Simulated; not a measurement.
# KS3: a trial structure relaxed, part 3 of 4

Where does KS3 go from the start given, ReO3 type (Pm-3m, No. 221)?

DFT PBE, scalar-relativistic, plane waves, PAW. Earlier steps stand in the parts before.

### Step 4. The relaxation

input.yaml reads:

```yaml
crystal:
  lattice:
    - [5.7655858822, 0.0, 0.0]
    - [0.0, 5.7655858822, 0.0]
    - [0.0, 0.0, 5.7655858822]
  atoms:
    - { symbol: K, position: [0.0, 0.0, 0.0] }
    - { symbol: S, position: [0.5, 0.0, 0.0] }
    - { symbol: S, position: [0.0, 0.5, 0.0] }
    - { symbol: S, position: [0.0, 0.0, 0.5] }
basis:
  ecutwfc: 420
kpoints:
  mp_grid: { grid: [8, 8, 8] }
hamiltonian:
  xc: pbe
scf:
  occupations: { method: gaussian, width: 0.1 }
output:
  forces: true
  stress: true
  eigenvalues: true
relax:
  adjacent_minimum: "off"
  f_tol: 0.01
  max_steps: 80
  cell: { stress_tol: 0.05 }
```

Run with:

```bash
$ dft run input.yaml --threads 1 --pin off --max-ram 2560MiB --backend cpu --events-out ev --progress --plain --runs-dir out
```

What it wrote:

```text
Warning: RAYON_NUM_THREADS=1 ignored (pool sized by the plan → 1); use --threads N
Engine: dft, x86_64-unknown-linux-gnu
Pseudopotentials: kind: paw
Pseudopotential: K, paw, valence charge 9, recommended cutoff 420 eV (normal), K.paw
Pseudopotential: S, paw, valence charge 6, recommended cutoff 420 eV (normal), S.paw
Functional definition: PBE
  parameter kappa = 0.804
  parameter beta = 0.06672455060314922
  exchange = pbe_x(kappa = kappa, mu = beta*pi^2/3)
  correlation = pbe_c(beta = beta)
Crystal: 4 atoms, lattice volume = 191.659 Å³
Basis set: ecut = 420 eV, 3743 PW (Γ), exchange–correlation on 80×80×80 points (8 copies of the dense FFT grid, shifted against one another)
Bands: 18, of which v1, the nominal top of the filled ones, is band 14 counted from 1 (13 counted from 0)
Symmetry: 48 space group operations
Space group: Pm-3m (ITA 221), of the structure as read, at distance tolerance 5.8e-5 Å
k-points: 35 of 512
Non-local potential: K, projectors of the file, l = 0: 3, l = 1: 2, l = 2: 2
Non-local potential: S, projectors of the file, l = 0: 2, l = 1: 2, l = 2: 2
PAW form: soft (Blöchl's): semilocal exchange-correlation on the pseudo side does not see the compensation charge
PAW one-centre angular grid: K, 110 points (default); XC on 64 Gauss nodes
PAW one-centre angular grid: S, 110 points (default); XC on 64 Gauss nodes
Initial density: superposition of atomic densities (neutral atoms: chi_scale 0, normalization atom), corrected by the library's trained network
Initial wavefunctions: pseudopotential atomic-orbital guess
Functional: x = pbe(κ = 0.804, μ = 0.2195149727645171), c = pbe(β = 0.06672455060314922)
SCF iter   1: F=—  HF=-4237.871725 eV  |F-HF|=—  |Δ(HF+E_count)|=         —  Δρ=6.87e-3  dr2=8.20e-2  ethr=1.77e-3  ⟨swp⟩=6.6  Hψ=3381  notcnv=0
preconditioner: auto → LDOS  [metal: Δε(μ)=0.005 eV  Ē_g=8.789 eV  σ=0.100 eV  W_gap=0.03  n_scr=26 (ndim 8)  ℏωp=13.4 eV  f_vac=0.239  D(μ)=12.45/eV (n_scr^D=122)  β→1.0]
SCF iter   2: F=—  HF=-4237.867267 eV  |F-HF|=—  |Δ(HF+E_count)|=   4.46e-3  Δρ=7.80e-3  dr2=8.22e-2  ethr=3.04e-4  ⟨swp⟩=2.2  Hψ=1388  notcnv=0
SCF iter   3: F=—  HF=-4237.853669 eV  |F-HF|=—  |Δ(HF+E_count)|=   1.36e-2  Δρ=6.32e-4  dr2=6.71e-4  ethr=3.04e-4  ⟨swp⟩=1.0  Hψ=630  notcnv=0
SCF iter   4: F=—  HF=-4237.853832 eV  |F-HF|=—  |Δ(HF+E_count)|=   1.62e-4  Δρ=4.45e-4  dr2=3.00e-4  ethr=2.49e-6  ⟨swp⟩=2.0  Hψ=1129  notcnv=0
SCF iter   5: F=—  HF=-4237.853775 eV  |F-HF|=—  |Δ(HF+E_count)|=   5.70e-5  Δρ=3.38e-5  dr2=2.58e-6  ethr=1.11e-6  ⟨swp⟩=1.2  Hψ=703  notcnv=0
SCF iter   6: F=—  HF=-4237.854192 eV  |F-HF|=—  |Δ(HF+E_count)|=   4.18e-4  Δρ=2.00e-5  dr2=8.53e-7  ethr=9.55e-9  ⟨swp⟩=2.0  Hψ=1113  notcnv=0
SCF iter   7: F=-4237.854192 eV  HF=-4237.854192 eV  |F-HF|=7.18e-9  |Δ(HF+E_count)|=   1.92e-7  Δρ=2.71e-6  dr2=2.36e-8  ethr=3.70e-10  ⟨swp⟩=4.2  Hψ=3079  notcnv=0
SCF 1 converged in 7 iterations: F = -4237.854192 eV  dr2 = 2.36e-8
relax step   1: F+E_penalty+E_count = -4237.85419198 eV  Δ(F+E_penalty+E_count) = +0.000e0 eV  max|allowed force component| = 1.673e-29 eV/Å  Δτ_max = 0.0000 Å  P = +0.122 GPa  Ω = 191.659 Å³  (7 SCF iters, dr2 threshold 1.00e-7 eV, accepted)
Crystal: 4 atoms, lattice volume = 192.568 Å³
Basis set: ecut = 420 eV, 3791 PW (Γ), exchange–correlation on 80×80×80 points (8 copies of the dense FFT grid, shifted against one another)
Initial density: handed on by an earlier stage of this run
Initial wavefunctions: those handed on with the density
iter 1 solved again at ethr=2.04e-7 eV; its pass at ethr=3.10e-3 eV (dr2=5.52e-5 eV) is discarded
SCF iter   1: F=—  HF=-4237.854401 eV  |F-HF|=—  |Δ(HF+E_count)|=         —  Δρ=9.68e-5  dr2=5.83e-5  ethr=2.04e-7  ⟨swp⟩=2.0  Hψ=3818  notcnv=0
preconditioner: auto → LDOS  [metal: Δε(μ)=0.018 eV  Ē_g=8.745 eV  σ=0.100 eV  W_gap=0.10  n_scr=26 (ndim 8)  ℏωp=13.4 eV  f_vac=0.253  D(μ)=11.87/eV (n_scr^D=122)  β→1.0]
SCF iter   2: F=—  HF=-4237.854787 eV  |F-HF|=—  |Δ(HF+E_count)|=   3.86e-4  Δρ=1.24e-4  dr2=1.79e-5  ethr=2.04e-7  ⟨swp⟩=2.6  Hψ=1151  notcnv=0
SCF iter   3: F=—  HF=-4237.854788 eV  |F-HF|=—  |Δ(HF+E_count)|=   6.58e-7  Δρ=4.32e-5  dr2=5.36e-6  ethr=6.64e-8  ⟨swp⟩=2.0  Hψ=1043  notcnv=0
SCF iter   4: F=—  HF=-4237.854787 eV  |F-HF|=—  |Δ(HF+E_count)|=   5.51e-7  Δρ=1.71e-5  dr2=1.02e-6  ethr=1.99e-8  ⟨swp⟩=1.0  Hψ=630  notcnv=0
SCF iter   5: F=—  HF=-4237.854787 eV  |F-HF|=—  |Δ(HF+E_count)|=   2.43e-7  Δρ=3.55e-6  dr2=5.05e-8  ethr=3.76e-9  ⟨swp⟩=2.5  Hψ=1092  notcnv=0
SCF iter   6: F=-4237.854787 eV  HF=-4237.854787 eV  |F-HF|=6.47e-10  |Δ(HF+E_count)|=   7.29e-9  Δρ=6.33e-7  dr2=1.33e-9  ethr=1.38e-10  ⟨swp⟩=4.0  Hψ=2090  notcnv=0
SCF 2 converged in 6 iterations: F = -4237.854787 eV  dr2 = 1.33e-9
relax step   2: F+E_penalty+E_count = -4237.85478704 eV  Δ(F+E_penalty+E_count) = -5.951e-4 eV  max|allowed force component| = 1.027e-29 eV/Å  Δτ_max = 0.0000 Å  P = +0.089 GPa  Ω = 192.568 Å³  energy of the carried Pulay correction = -3.792e-6 eV  (6 SCF iters, dr2 threshold 3.73e-8 eV, accepted)
Crystal: 4 atoms, lattice volume = 195.090 Å³
iter 1 solved again at ethr=1.65e-6 eV; its pass at ethr=3.10e-3 eV (dr2=4.45e-4 eV) is discarded
SCF iter   1: F=—  HF=-4237.855295 eV  |F-HF|=—  |Δ(HF+E_count)|=         —  Δρ=2.82e-4  dr2=4.79e-4  ethr=1.65e-6  ⟨swp⟩=2.0  Hψ=3828  notcnv=0
preconditioner: auto → LDOS  [metal: Δε(μ)=0.018 eV  Ē_g=8.724 eV  σ=0.100 eV  W_gap=0.10  n_scr=26 (ndim 8)  ℏωp=13.3 eV  f_vac=0.256  D(μ)=12.19/eV (n_scr^D=122)  β→1.0]
SCF iter   2: F=—  HF=-4237.855125 eV  |F-HF|=—  |Δ(HF+E_count)|=   1.71e-4  Δρ=3.76e-4  dr2=1.68e-4  ethr=1.65e-6  ⟨swp⟩=2.5  Hψ=1092  notcnv=0
SCF iter   3: F=—  HF=-4237.855121 eV  |F-HF|=—  |Δ(HF+E_count)|=   3.58e-6  Δρ=9.34e-5  dr2=3.19e-5  ethr=6.23e-7  ⟨swp⟩=2.0  Hψ=1018  notcnv=0
SCF iter   4: F=—  HF=-4237.855493 eV  |F-HF|=—  |Δ(HF+E_count)|=   3.72e-4  Δρ=4.10e-5  dr2=6.34e-6  ethr=1.18e-7  ⟨swp⟩=2.4  Hψ=1022  notcnv=0
SCF iter   5: F=—  HF=-4237.855493 eV  |F-HF|=—  |Δ(HF+E_count)|=   2.61e-7  Δρ=9.82e-6  dr2=3.41e-7  ethr=2.35e-8  ⟨swp⟩=2.8  Hψ=1086  notcnv=0
SCF iter   6: F=-4237.855493 eV  HF=-4237.855493 eV  |F-HF|=2.60e-9  |Δ(HF+E_count)|=   1.60e-8  Δρ=1.36e-6  dr2=6.86e-9  ethr=7.39e-11  ⟨swp⟩=3.2  Hψ=2823  notcnv=0
SCF 3 converged in 6 iterations: F = -4237.855493 eV  dr2 = 6.86e-9
relax step   3: F+E_penalty+E_count = -4237.85549259 eV  Δ(F+E_penalty+E_count) = -7.056e-4 eV  max|allowed force component| = 7.889e-31 eV/Å  Δτ_max = 0.0000 Å  P = +0.003 GPa  Ω = 195.090 Å³  energy of the carried Pulay correction = -1.423e-5 eV  (6 SCF iters, dr2 threshold 2.00e-8 eV, accepted)
Initial wavefunctions: pseudopotential atomic-orbital guess (no wavefunctions were taken with the density)
iter 1 solved again at ethr=2.61e-7 eV; its pass at ethr=3.10e-3 eV (dr2=7.04e-5 eV) is discarded
SCF iter   1: F=—  HF=-4237.855131 eV  |F-HF|=—  |Δ(HF+E_count)|=         —  Δρ=8.98e-6  dr2=1.23e-7  ethr=2.61e-7  ⟨swp⟩=3.2  Hψ=5089  notcnv=0
preconditioner: auto → LDOS  [metal: Δε(μ)=0.017 eV  Ē_g=8.734 eV  σ=0.100 eV  W_gap=0.09  n_scr=26 (ndim 8)  ℏωp=13.3 eV  f_vac=0.254  D(μ)=12.23/eV (n_scr^D=122)  β→1.0]
SCF iter   2: F=—  HF=-4237.855507 eV  |F-HF|=—  |Δ(HF+E_count)|=   3.76e-4  Δρ=1.54e-5  dr2=3.83e-7  ethr=4.56e-10  ⟨swp⟩=2.1  Hψ=1184  notcnv=0
SCF iter   3: F=—  HF=-4237.855507 eV  |F-HF|=—  |Δ(HF+E_count)|=   5.64e-8  Δρ=4.63e-6  dr2=3.92e-8  ethr=4.56e-10  ⟨swp⟩=1.7  Hψ=756  notcnv=0
SCF iter   4: F=—  HF=-4237.855507 eV  |F-HF|=—  |Δ(HF+E_count)|=   5.45e-9  Δρ=2.46e-6  dr2=1.23e-8  ethr=1.45e-10  ⟨swp⟩=1.0  Hψ=630  notcnv=0
SCF iter   5: F=—  HF=-4237.855507 eV  |F-HF|=—  |Δ(HF+E_count)|=   1.29e-9  Δρ=5.80e-7  dr2=7.92e-10  ethr=4.56e-11  ⟨swp⟩=1.8  Hψ=885  notcnv=0
SCF iter   6: F=—  HF=-4237.855507 eV  |F-HF|=—  |Δ(HF+E_count)|=  1.27e-11  Δρ=1.74e-7  dr2=4.17e-11  ethr=2.93e-12  ⟨swp⟩=2.0  Hψ=1071  notcnv=0
SCF iter   7: F=-4237.855507 eV  HF=-4237.855507 eV  |F-HF|=3.64e-12  |Δ(HF+E_count)|=  2.09e-11  Δρ=7.02e-8  dr2=9.26e-12  ethr=1.00e-12  ⟨swp⟩=4.3  Hψ=2139  notcnv=0
SCF 4 converged in 7 iterations: F = -4237.855507 eV  dr2 = 9.26e-12
relax step   4: F+E_penalty+E_count = -4237.85550692 eV  Δ(F+E_penalty+E_count) = -1.433e-5 eV  max|allowed force component| = 1.433e-30 eV/Å  Δτ_max = 0.0000 Å  P = +0.003 GPa  Ω = 195.090 Å³  stress off target by 2.61e-3 GPa  SCF on the basis re-selected at this cell (its energy is not comparable with the rows above)  (7 SCF iters)
basis re-selected at this cell: Δ(F+E_penalty+E_count) = -1.433e-5 eV, ΔP = +0.000 GPa vs the last step (what re-selecting the basis moved, of the pressure what is left beyond the Pulay correction that the steps carried, after the strain that the cell walked since its last selection, with what the two solves' SCF thresholds leave and, on support functions, any second-order correction that the steps lacked; it is no measure of the basis error at this ecutwfc). This SCF's stress stands 2.61e-3 GPa from its target on what of the cell is left free (relax.cell.stress_tol is 5.00e-2 GPa) and its largest allowed force component is 1.43e-30 eV/Å (relax.f_tol is 1.00e-2 eV/Å): within both
SCF converged after 7 iterations
Free energy (F): -4237.855507 eV
Harris-Foulkes:  -4237.855507 eV  (|F-HF|=3.64e-12)
Internal energy: -4237.794381 eV  (E = F + TS)
E sigma→0 (E₀):  -4237.824944 eV
Entropy (-TS):   -0.061126 eV (-15.282 meV/atom)
Fermi energy:    -1.880843 eV
--- Per-component energies (eV) ---
  E_band       = -241.044386
  E_kinetic    = 563.538634
  E_local      = -1635.700920  (includes V_loc(G=0)·N_el)
  E_nonlocal   = 99.446388
  E_hartree    = 594.597245
  E_xc         = -416.918522
  E_vxc        = -413.985789  (∫ρ·V_xc dr)
  E_paw        = -2582.277052  (= ΣΔE_a)
  E_vpaw       = -43.537123  (= ΣTr[D̂ρ^β])
  E_aug_tail   = 0.000002  (compensation charges beyond the density's cutoff)
  E_ewald      = -860.480157
  E_smearing   = -0.061126  (= −TS)
  E_closure    = 0.000000  (closes the sum)
  Σ components = -4237.855507   (vs F -4237.855507, Δ=0.00e0)
--- Forces (eV/Å), atoms counted from 1 ---
  atom   1  K      0.00000000    -0.00000000    -0.00000000
  atom   2  S     -0.00000000     0.00000000    -0.00000000
  atom   3  S     -0.00000000     0.00000000     0.00000000
  atom   4  S      0.00000000    -0.00000000    -0.00000000
  max |Σ_I F_I| component: 1.63e-30 eV/Å
--- Stress (GPa, compression-positive) ---
        0.002614       0.000000      -0.000000
        0.000000       0.002614      -0.000000
        0.000000      -0.000000       0.002614
  P = ⅓ Tr σ = 0.0026 GPa (0.026 kbar)
--- Band table (eV; the first three rows and the last of 35) ---
  k-point 0: bands = ["-29.2744", "-12.9421", "-12.9421", "-12.9421", "-12.5796", "-12.2989", "-12.2989", "-2.5875", "-2.5875", "-2.5875", "-1.9525", "-1.9525", "-1.9525", "-1.5711", "-1.5711", "-1.5711", "3.7119", "5.2745"]
  k-point 1: bands = ["-29.2743", "-13.0701", "-12.9418", "-12.9418", "-12.5284", "-12.2985", "-12.1971", "-2.5998", "-2.5688", "-2.5688", "-1.9708", "-1.9708", "-1.9643", "-1.6885", "-1.5894", "-1.5894", "3.8372", "5.2951"]
  k-point 2: bands = ["-29.2741", "-13.2600", "-12.9413", "-12.9413", "-12.4980", "-12.2977", "-11.9763", "-2.6263", "-2.5148", "-2.5148", "-2.0288", "-2.0288", "-1.9924", "-1.9605", "-1.6274", "-1.6274", "4.1767", "5.3475"]
  k-point 34: bands = ["-29.2728", "-13.4340", "-13.4340", "-13.4340", "-11.7148", "-11.7148", "-11.7148", "-3.3207", "-2.8048", "-2.8048", "-2.8048", "-2.2483", "-2.2483", "-1.5278", "-1.5278", "-1.5278", "4.9570", "6.3956"]
--- Relaxed structure (3 steps of the walk, 3 accepted, 1 SCFs on fresh bases) ---
  F+E_penalty+E_count = -4237.85550692 eV   max|allowed force component| = 1.433e-30 eV/Å   (the final SCF, on the basis selected at the relaxed cell)
  cell:  # Å, volume = 195.0903 Å³
    - [5.799785003138088, 1.925929944387236e-33, 6.419766481290786e-35]
    - [-1.2839532962581572e-34, 5.799785003138088, -6.419766481290786e-35]
    - [-3.209883240645393e-35, 0.0, 5.799785003138088]
  atoms:
    - { symbol: K, position: [-3.636152568666734e-35, 4.0015076114505216e-36, 2.4357002851796778e-36] }
    - { symbol: S, position: [0.5, -7.829036631420015e-36, 1.7397859178683016e-36] }
    - { symbol: S, position: [2.9054424830515635e-35, 0.5, -3.1316146524809256e-36] }
    - { symbol: S, position: [1.7919794955396965e-35, 3.305593244706251e-36, 0.5] }
```

It took 18 s on 1 thread of Intel Xeon 6975P-C (Granite Rapids), shared host; peak memory 0.46 GiB.

Step by step:

```
step  E - E(step 1) (eV/cell)  largest force component (eV/Å)  pressure (GPa)  volume (Å³)
   1                   0.0000                          0.0000            0.12       191.66
   2                  -0.0006                          0.0000            0.09       192.57
   3                  -0.0013                          0.0000            0.00       195.09
   4                  -0.0013                          0.0000            0.00       195.09
```

Step 1 is the start. Step 4 repeats the geometry before it on a plane-wave basis chosen anew for that cell, so its energy need not be comparable with the rows above.

|  | before | after | change |
| --- | --- | --- | --- |
| a (Å) | 5.766 | 5.800 | +0.6 % |
| b (Å) | 5.766 | 5.800 | +0.6 % |
| c (Å) | 5.766 | 5.800 | +0.6 % |
| volume (Å³/atom) | 47.91 | 48.77 | +1.8 % |
| shortest distance (Å) | 2.883 | 2.900 | +0.6 % |
| space group (0.01 Å) | Pm-3m | Pm-3m | same |

Forces and stress were held to the start's 48 operations: a distortion of lower symmetry was not tested.

### Step 5. Variant: xc pbesol, ecutwfc left out

input.yaml reads:

```yaml
crystal:
  lattice:
    - [5.7997850031, 0.0, 0.0]
    - [0.0, 5.7997850031, 0.0]
    - [0.0, 0.0, 5.7997850031]
  atoms:
    - { symbol: K, position: [0.0, 0.0, 0.0] }
    - { symbol: S, position: [0.5, 0.0, 0.0] }
    - { symbol: S, position: [0.0, 0.5, 0.0] }
    - { symbol: S, position: [0.0, 0.0, 0.5] }
kpoints:
  mp_grid: { grid: [8, 8, 8] }
hamiltonian:
  xc: pbesol
scf:
  occupations: { method: gaussian, width: 0.1 }
output:
  forces: true
  eigenvalues: true
  stress: true
```

Run with:

```bash
$ dft run input.yaml --threads 1 --pin off --max-ram 2560MiB --backend cpu --events-out ev --progress --plain --runs-dir out
```

What it wrote, cut to the lines that bear on the results:

```text
Warning: RAYON_NUM_THREADS=1 ignored (pool sized by the plan → 1); use --threads N
[...]
Pseudopotentials: kind: paw
Pseudopotential: K, paw, valence charge 9, recommended cutoff 420 eV (normal), K.paw
Pseudopotential: S, paw, valence charge 6, recommended cutoff 420 eV (normal), S.paw
Functional definition: PBEsol
[...]
Crystal: 4 atoms, lattice volume = 195.090 Å³
[...]
  atom   4  S      0.00000000     0.00000000     0.00000000
[...]
--- Stress (GPa, compression-positive) ---
       -0.787582      -0.000000       0.000000
       -0.000000      -0.787582       0.000000
        0.000000       0.000000      -0.787582
  P = ⅓ Tr σ = -0.7876 GPa (-7.876 kbar)
--- Band table (eV; the first three rows and the last of 35) ---
  k-point 0: bands = ["-29.1926", "-12.9401", "-12.9401", "-12.9401", "-12.5931", "-12.3063", "-12.3063", "-2.6391", "-2.6391", "-2.6391", "-1.9915", "-1.9915", "-1.9915", "-1.6013", "-1.6013", "-1.6013", "3.6651", "5.1008"]
[...]
```

Wall time 4 s (1 thread of Intel Xeon 6975P-C (Granite Rapids), shared host); peak memory 0.44 GiB.

| run | ending | energy change | pressure (GPa) | gap (eV) | force (eV/Å) | cycles | time |
| --- | --- | --- | --- | --- | --- | --- | --- |
| step 4 | converged | - | 0.0 | 0.00 | 0.00 | - | 18 s |
| variant | converged | not comparable | -0.8 | 0.00 | 0.00 | 7 | 4 s |

After a change of functional the difference of the totals has no physical meaning; the pressure goes from 0.0 to -0.8 GPa. At this fixed cell a lower pressure means that this functional prefers a smaller volume than the reference.

### Step 6. Stability test: the unmoved cell on a coarse mesh

input.yaml reads:

```yaml
crystal:
  lattice:
    - [0.0, 5.7997850031, 0.0]
    - [0.0, 0.0, 5.7997850031]
    - [11.5995700063, 0.0, 0.0]
  atoms:
    - { symbol: K, position: [0.0, 0.0, 0.5] }
    - { symbol: K, position: [0.0, 0.0, 0.0] }
    - { symbol: S, position: [0.0, 0.0, 0.25] }
    - { symbol: S, position: [0.0, 0.0, 0.75] }
    - { symbol: S, position: [0.5, 0.0, 0.0] }
    - { symbol: S, position: [0.5, 1.0, 0.5] }
    - { symbol: S, position: [0.0, 0.5, 0.0] }
    - { symbol: S, position: [0.0, 0.5, 0.5] }
basis:
  ecutwfc: 420
kpoints:
  mp_grid: { grid: [4, 4, 2] }
hamiltonian:
  xc: pbe
scf:
  occupations: { method: gaussian, width: 0.1 }
output:
  forces: true
  stress: true
  eigenvalues: true
```

Run with:

```bash
$ dft run input.yaml --threads 1 --pin off --max-ram 2560MiB --backend cpu --events-out ev --progress --plain --runs-dir out
```

What it wrote, cut to the lines that bear on the results:

```text
Warning: RAYON_NUM_THREADS=1 ignored (pool sized by the plan → 1); use --threads N
[...]
Pseudopotentials: kind: paw
Pseudopotential: K, paw, valence charge 9, recommended cutoff 420 eV (normal), K.paw
Pseudopotential: S, paw, valence charge 6, recommended cutoff 420 eV (normal), S.paw
Functional definition: PBE
[...]
Crystal: 8 atoms, lattice volume = 390.181 Å³
[...]
  atom   5  S      0.00000000     0.00000000     0.00000000
  atom   6  S      0.00000000     0.00000000     0.00000000
  atom   7  S      0.00000000     0.00000000     0.00000000
  atom   8  S      0.00000000     0.00000000     0.00000000
[...]
--- Stress (GPa, compression-positive) ---
       -0.057075      -0.000000       0.000000
       -0.000000      -0.057048       0.000000
        0.000000       0.000000      -0.057048
  P = ⅓ Tr σ = -0.0571 GPa (-0.571 kbar)
--- Band table (eV; the first three rows and the last of 12) ---
[...]
```

It took 6.8 s on 1 thread of Intel Xeon 6975P-C (Granite Rapids), shared host; peak memory 0.56 GiB.

The cell is 2 times the relaxed one, so that distortions of longer period can show.

[end of part 3 of 4]
